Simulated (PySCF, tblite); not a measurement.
# C₄H₈BrFSi: geometry, infrared bands and NMR shifts

Aim: predict the infrared bands and NMR shifts of C₄H₈BrFSi (`C=C[C@@H](C)[Si@H](F)Br`).

Computed with tblite 0.8.0 and PySCF 2.14.0, with density-fitted response routines of our own, on a single molecule in the gas phase. Atoms count from 0, in the outputs and in this text.

### 1 The molecule as given

15 atoms, charge 0, multiplicity 1; geometry from: force field or distance geometry start.

Bonds of the start (Å): C0–C1 1.35, C1–C2 1.50, C2–C3 1.53, C2–Si4 1.92, Si4–F5 1.61, Si4–Br6 2.22, C0–H7 1.08, C0–H8 1.09, C1–H9 1.11, C2–H10 1.10, C3–H11 1.09, C3–H12 1.12, C3–H13 1.10, Si4–H14 1.48.

### 2 Geometry optimisation with GFN2-xTB

What the job is given:

```
{"job": {"kind": "relax", "xc": "GFN2-xTB", "basis": "xTB"}, "charge": 0, "multiplicity": 1}
C      2.283300    -0.476800     0.141800
C      1.002600    -0.392100     0.561300
C     -0.157900    -0.038300    -0.317400
C     -1.139300    -1.215900    -0.380100
Si    -1.027600     1.595900     0.192300
F     -2.301400     1.802600    -0.777800
Br     0.371700     3.297000    -0.100400
H      2.553400    -0.264800    -0.884300
H      3.081200    -0.750400     0.824300
H      0.795000    -0.625200     1.621400
H      0.192200     0.127300    -1.346100
H     -1.969500    -1.032800    -1.062500
H     -1.578100    -1.435600     0.622700
H     -0.624300    -2.131500    -0.718200
H     -1.485800     1.548600     1.601200
```

Run with:

```
OMP_NUM_THREADS=1 python probes_run.py task.json out
```

The driver reads the jobs from task.json and runs them one after another.

**Question.** This job is followed by: GFN2-xTB harmonic vibrations, gas phase; GIAO PBE0/pcSseg-1 NMR shielding, non-relativistic, gas phase. What will the session give for the following? strongest single infrared mode (GFN2-xTB); zero-point energy (GFN2-xTB); ¹³C shifts against TMS (PBE0/pcSseg-1); ¹H shifts against TMS (PBE0/pcSseg-1, means over atoms taken as alike); ²⁹Si shifts against TMS (PBE0/pcSseg-1); ¹⁹F shifts against CFCl3 (PBE0/pcSseg-1); ⁷⁹Br shifts against HBr (PBE0/pcSseg-1).

**Answer**, as computed:

| quantity | value |
| --- | --- |
| strongest single infrared mode (GFN2-xTB) | 658 cm⁻¹, 286 km/mol |
| zero-point energy (GFN2-xTB) | 68.8 kcal/mol |
| ¹³C shifts against TMS (PBE0/pcSseg-1) | 142.9, 126.2, 40.0, 15.6 ppm |
| ¹H shifts against TMS (PBE0/pcSseg-1, means over atoms taken as alike) | 5.67, 5.66, 5.47, 5.46, 2.29, 1.41 ppm |
| ²⁹Si shifts against TMS (PBE0/pcSseg-1) | 20.8 ppm |
| ¹⁹F shifts against CFCl3 (PBE0/pcSseg-1) | -169.2 ppm |
| ⁷⁹Br shifts against HBr (PBE0/pcSseg-1) | 44 ppm |

In words: The optimisation took 79 steps and gained 0.143 eV; among the close pairs (by a distance rule), Si4–H14 changed most, from 1.482 to 1.445 Å. All 39 modes are real, so the xTB geometry is a minimum. GFN2-xTB is a fitted tight-binding method: band positions and strengths are rough. Its intensities can rank the bands wrongly. The most deshielded carbon is C1 (alkene CH), at 142.9 ppm: an sp2 carbon of a C=C bond. At PBE0/pcSseg-1: The largest span, 577 ppm, is at Br6, where the paramagnetic term is -548 ppm. Spin-orbit coupling is left out, which matters for shieldings and couplings at and beside the heavy atoms.

Wall-clock times with 15 atoms in the input: PBE0/pcSseg-1 NMR shielding in PySCF, 58 s, on one thread of Arm Neoverse N1. The hosts were shared, so the times are rough.
